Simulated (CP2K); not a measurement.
**CuN2H8O2 (cis-Cu(NH3)2(OH)2): PM6**

What is the energy difference between two shapes of CuN2H8O2 (cis-Cu(NH3)2(OH)2) at PM6? 

The results are computed with CP2K 2026.2.

**1. The structure to begin with**

CuN2H8O2 has 13 atoms, charge 0, and is taken as a doublet. SMILES: `[NH3]->[Cu](<-[NH3])([OH])[OH]`. Geometry: a GFN2-xTB relaxation, a rough one for these elements and not checked as a minimum. This is one conformer, not always the lowest.

Bond lengths: Cu1–N2 2.142 Å, Cu1–N6 2.143 Å, Cu1–O10 1.849 Å, Cu1–O12 1.851 Å, N2–H3 1.017 Å, N2–H4 1.011 Å, N2–H5 1.011 Å, N6–H7 1.017 Å, N6–H8 1.011 Å, N6–H9 1.011 Å, O10–H11 0.957 Å, O12–H13 0.958 Å. Some angles: N2–Cu1–N6 88.6°, N2–Cu1–O10 171.6°, N2–Cu1–O12 83.2°, N6–Cu1–O10 83.3°, N6–Cu1–O12 171.6°, O10–Cu1–O12 105.0°, Cu1–N2–H3 91.3°, Cu1–N2–H4 116.7°, Cu1–N2–H5 117.3°, Cu1–N6–H7 91.5°.

**2. Energy and forces at PM6**

Contents of molecule.inp:

```
&GLOBAL
   PROJECT molecule
   RUN_TYPE ENERGY_FORCE
   PRINT_LEVEL MEDIUM
&END GLOBAL

&FORCE_EVAL
   METHOD Quickstep
   &DFT
      MULTIPLICITY 2
      UKS T
      # Quickstep
      &QS
         METHOD PM6
         EPS_DEFAULT 1.0E-10
         &SE
            &COULOMB
               CUTOFF [angstrom] 50
               RC_RANGE [angstrom] 0
            &END COULOMB
            &EXCHANGE
               CUTOFF [angstrom] 50
               RC_RANGE [angstrom] 0
            &END EXCHANGE
         &END SE
      &END QS
      &POISSON
         PERIODIC NONE
         POISSON_SOLVER ANALYTIC
      &END POISSON
      # SCF settings
      &SCF
         SCF_GUESS ATOMIC
         EPS_SCF 1.0E-06
         MAX_SCF 100
         &DIAGONALIZATION
            ALGORITHM STANDARD
         &END DIAGONALIZATION
         &MIXING
            METHOD DIRECT_P_MIXING
            ALPHA 0.4
         &END MIXING
      &END SCF
      &PRINT
         &MOMENTS
            PERIODIC F
            REFERENCE COM
            MAX_MOMENT 1
         &END MOMENTS
         &MO ON
            ENERGIES T
            OCCUPATION_NUMBERS T
            NDIGITS 6
            &EACH
               QS_SCF 0
            &END EACH
            ADD_LAST NUMERIC
         &END MO
         &HIRSHFELD OFF
         &END HIRSHFELD
      &END PRINT
   &END DFT
   # atoms, cell and kinds
   &SUBSYS
      &CELL
         ABC 20.9 20.9 17.7
         PERIODIC NONE
      &END CELL
      &COORD
         Cu    -0.373210    -0.368120    -0.006730
         N      1.768260    -0.355010     0.013910
         H      1.798010    -1.371600     0.021350
         H      2.211750     0.001730     0.849890
         H      2.238620    -0.006810    -0.810930
         N     -0.333760     1.774160     0.012360
         H     -1.349440     1.818810    -0.009840
         H      0.042190     2.224510    -0.811400
         H      0.009890     2.226080     0.849260
         O     -2.202860    -0.116920    -0.088860
         H     -2.696400    -0.934220    -0.153140
         O     -0.144020    -2.204350     0.044560
         H     -0.969030    -2.688260     0.089580
      &END COORD
      &TOPOLOGY
         &CENTER_COORDINATES
         &END CENTER_COORDINATES
      &END TOPOLOGY
   &END SUBSYS
   &PRINT
      &FORCES ON
      &END FORCES
   &END PRINT
&END FORCE_EVAL
```

The run is started by

```sh
$ OMP_NUM_THREADS=1 cp2k.psmp -i molecule.inp > molecule.out 2>&1
```

Standard output:

```text
CP2K| version string:                                       CP2K version 2026.2
[...]
 GLOBAL| Method name                                                        CP2K
[...]
 GLOBAL| Run type                                                   ENERGY_FORCE
[...]
                             - Atoms:                                         13
[...]
                             - Spherical basis functions:                     33
[...]
 Number of electrons:                                                         21
[...]
     1 P_Mix/Diag. 0.40E+00    0.0     0.62687567       -55.1936467206 -5.52E+01
[...]
    22 DIIS/Diag.  0.31E-06    0.0     0.00000079       -62.8342306774 -2.91E-12
  *** SCF run converged in    22 steps ***
  Core-core repulsion energy [eV]:                           3811.69222906425603
  Core Hamiltonian energy [eV]:                             -2918.46861957041438
  Two-electron integral energy [eV]:                        -5206.05995957402592
  Electronic energy [eV]:                                   -5521.49859935742643
  Total energy [eV]:                                        -1709.80637029317108
  Atomic reference energy [eV]:                              1707.26832963361176
  Heat of formation [kcal/mol]:                               -58.52861266628760
[...]
 SE_DIPOLE| Moment [Debye]         -4.77040756      -4.72705745      -0.09650676
 SE_DIPOLE| Derivative [a.u.]       0.00000000       0.00000000       0.00000000
 ENERGY| Total FORCE_EVAL ( QS ) energy [hartree]            -62.834230677366108
 FORCES| Atomic forces [hartree/bohr]
 FORCES|   Atom     x               y               z               |f|
 FORCES|      1  1.29719373E-02  1.19429850E-02  2.46167056E-04   1.76342464E-02
 FORCES|      2 -2.43519885E-02  2.90161777E-03  1.03958896E-04   2.45244682E-02
 FORCES|      3  1.35830062E-02 -8.16713750E-03  1.25346910E-04   1.58497920E-02
 FORCES|      4  4.78925380E-03 -1.69321918E-03 -3.31712927E-03   6.06690116E-03
 FORCES|      5  4.39322376E-03 -1.82073055E-03  3.49393414E-03   5.90110587E-03
 FORCES|      6  2.69712076E-03 -2.45080926E-02 -5.69852260E-04   2.46626396E-02
 FORCES|      7 -7.88741223E-03  1.36164188E-02  4.52872719E-05   1.57359520E-02
 FORCES|      8 -1.70246382E-03  4.83688533E-03  3.34906255E-03   6.12454592E-03
 FORCES|      9 -1.80538888E-03  4.45903651E-03 -3.43568211E-03   5.91154355E-03
 FORCES|     10  7.01484359E-04 -8.56868486E-03  2.28680365E-06   8.59735109E-03
 FORCES|     11 -1.38564731E-03  6.68633071E-03  1.79757915E-04   6.83076494E-03
 FORCES|     12 -8.97491862E-03  1.62701579E-03 -7.26242839E-05   9.12149215E-03
 FORCES|     13  6.97179321E-03 -1.31242534E-03 -1.50513623E-04   7.09584493E-03
[...]
```

Wall time 0.88 s (1 thread of AMD EPYC 9R45 (Zen 5), shared host); peak memory 0.19 GiB.

**3. The distorted shape, same level**

Contents of gas.inp:

```
&GLOBAL
  PROJECT_NAME gas
  RUN_TYPE ENERGY_FORCE
  PRINT_LEVEL MEDIUM
&END GLOBAL

&FORCE_EVAL
  METHOD QS
  &DFT
    MULTIPLICITY 2
    UNRESTRICTED_KOHN_SHAM T
    &QS
      METHOD PM6
      EPS_DEFAULT 1.0E-10
      &SE
        &COULOMB
          CUTOFF [angstrom] 50
          RC_RANGE [angstrom] 0
        &END COULOMB
        &EXCHANGE
          CUTOFF [angstrom] 50
          RC_RANGE [angstrom] 0
        &END EXCHANGE
      &END SE
    &END QS
    &POISSON
      PERIODIC NONE
      POISSON_SOLVER ANALYTIC
    &END POISSON
    &SCF
      SCF_GUESS ATOMIC
      EPS_SCF 1.0E-06
      MAX_SCF 100
      &DIAGONALIZATION
        ALGORITHM STANDARD
      &END DIAGONALIZATION
      &MIXING
        METHOD DIRECT_P_MIXING
        ALPHA 0.4
      &END MIXING
    &END SCF
    &PRINT
      &MOMENTS
        PERIODIC F
        REFERENCE COM
        MAX_MOMENT 1
      &END MOMENTS
      &MO ON
        ENERGIES T
        OCCUPATION_NUMBERS T
        NDIGITS 6
        &EACH
          QS_SCF 0
        &END EACH
        ADD_LAST NUMERIC
      &END MO
      &HIRSHFELD OFF
      &END HIRSHFELD
    &END PRINT
  &END DFT
  &SUBSYS
    &CELL
      ABC 20.9 20.8 17.8
      PERIODIC NONE
    &END CELL
    &COORD
      Cu    -0.444301    -0.346585    -0.000027
      N      1.718909    -0.346756     0.000569
      H      1.863941    -1.362405     0.025317
      H      2.220250    -0.048856     0.812380
      H      2.214789     0.028919    -0.835216
      N     -0.352989     1.778739     0.002189
      H     -1.447549     1.843871    -0.033086
      H      0.065842     2.157110    -0.933695
      H      0.023421     2.162185     0.848345
      O     -2.203648    -0.112598    -0.101977
      H     -2.636782    -0.757163    -0.146992
      O     -0.221645    -2.212193     0.027398
      H     -1.022587    -2.675414    -0.074485
    &END COORD
    &TOPOLOGY
      &CENTER_COORDINATES
      &END CENTER_COORDINATES
    &END TOPOLOGY
  &END SUBSYS
  &PRINT
    &FORCES ON
    &END FORCES
  &END PRINT
&END FORCE_EVAL
```

The run is started by

```sh
$ OMP_NUM_THREADS=1 cp2k.psmp gas.inp > gas.out
```

Standard output:

```text
CP2K| version string:                                       CP2K version 2026.2
[...]
 GLOBAL| Method name                                                        CP2K
[...]
 GLOBAL| Run type                                                   ENERGY_FORCE
[...]
                             - Atoms:                                         13
[...]
                             - Spherical basis functions:                     33
[...]
 Number of electrons:                                                         21
[...]
     1 P_Mix/Diag. 0.40E+00    0.0     0.63016398       -55.0974865371 -5.51E+01
[...]
    23 DIIS/Diag.  0.12E-06    0.0     0.00000033       -62.8120037148 -2.29E-12
  *** SCF run converged in    23 steps ***
  Core-core repulsion energy [eV]:                           3824.86040331719460
  Core Hamiltonian energy [eV]:                             -2918.62886629516697
  Two-electron integral energy [eV]:                        -5230.86616181021782
  Electronic energy [eV]:                                   -5534.06194720027543
  Total energy [eV]:                                        -1709.20154388308129
  Atomic reference energy [eV]:                              1707.26832963361176
  Heat of formation [kcal/mol]:                               -44.58098320134583
[...]
 SE_DIPOLE| Moment [Debye]         -5.02896735      -5.17491825       0.23228513
 SE_DIPOLE| Derivative [a.u.]       0.00000000       0.00000000       0.00000000
 ENERGY| Total FORCE_EVAL ( QS ) energy [hartree]            -62.812003714808355
 FORCES| Atomic forces [hartree/bohr]
 FORCES|   Atom     x               y               z               |f|
 FORCES|      1  6.59927875E-02 -4.78199517E-03  2.94945287E-03   6.62315238E-02
 FORCES|      2 -9.01239318E-03 -4.43494627E-03 -9.94077999E-03   1.41319173E-02
 FORCES|      3  9.43639441E-04 -4.55021405E-03 -7.58834925E-03   8.89819912E-03
 FORCES|      4  3.99995094E-03  9.85408194E-03  4.97660830E-03   1.17417702E-02
 FORCES|      5 -5.34902525E-03 -7.23040941E-03  1.29655325E-02   1.57796047E-02
 FORCES|      6 -2.34175051E-02 -2.47463637E-02 -3.74762723E-02   5.06481297E-02
 FORCES|      7  3.09989414E-02  1.27204942E-02  2.00204717E-03   3.35671496E-02
 FORCES|      8 -1.55692553E-02 -2.72080908E-03  4.21602749E-02   4.50254739E-02
 FORCES|      9 -6.25529311E-04  1.30200170E-02 -6.97945316E-03   1.47859696E-02
 FORCES|     10  9.21224390E-03  5.76996690E-02  2.20274485E-03   5.84719533E-02
 FORCES|     11 -5.46466822E-02 -5.59796956E-02 -4.69082067E-03   7.83708492E-02
 FORCES|     12 -1.02236021E-03  1.80097437E-02 -5.42436796E-04   1.80468924E-02
 FORCES|     13 -1.50481254E-03 -6.85957245E-03 -3.85484470E-05   7.02279723E-03
[...]
```

Run time: 0.88 s. Hardware: 1 thread of AMD EPYC 9R45 (Zen 5), shared host; peak memory 0.19 GiB.

**4. What came out**

Level: PM6.

```
                                                  quantity           value
                                 first shape: total energy    -62.83423 Eh
                                first shape: dipole moment          6.72 D
           first shape: HOMO energy (highest over α and β)        -8.08 eV
    first shape: heat of formation at this unrelaxed shape  -58.5 kcal/mol
                     first shape: largest force on an atom      1.268 eV/Å
                             distorted shape: total energy    -62.81200 Eh
                            distorted shape: dipole moment          7.22 D
       distorted shape: HOMO energy (highest over α and β)        -8.08 eV
distorted shape: heat of formation at this unrelaxed shape  -44.6 kcal/mol
                 distorted shape: largest force on an atom      4.030 eV/Å
                    energy change with the atoms displaced        0.605 eV
```

What this shows: With the atoms displaced the energy rises by 0.60 eV (58.4 kJ/mol). The first shape isn't relaxed at this level, so the change isn't measured from a minimum. The largest force (first shape) is 1.27 eV/Å: the shape isn't a stationary point for this species at this level.
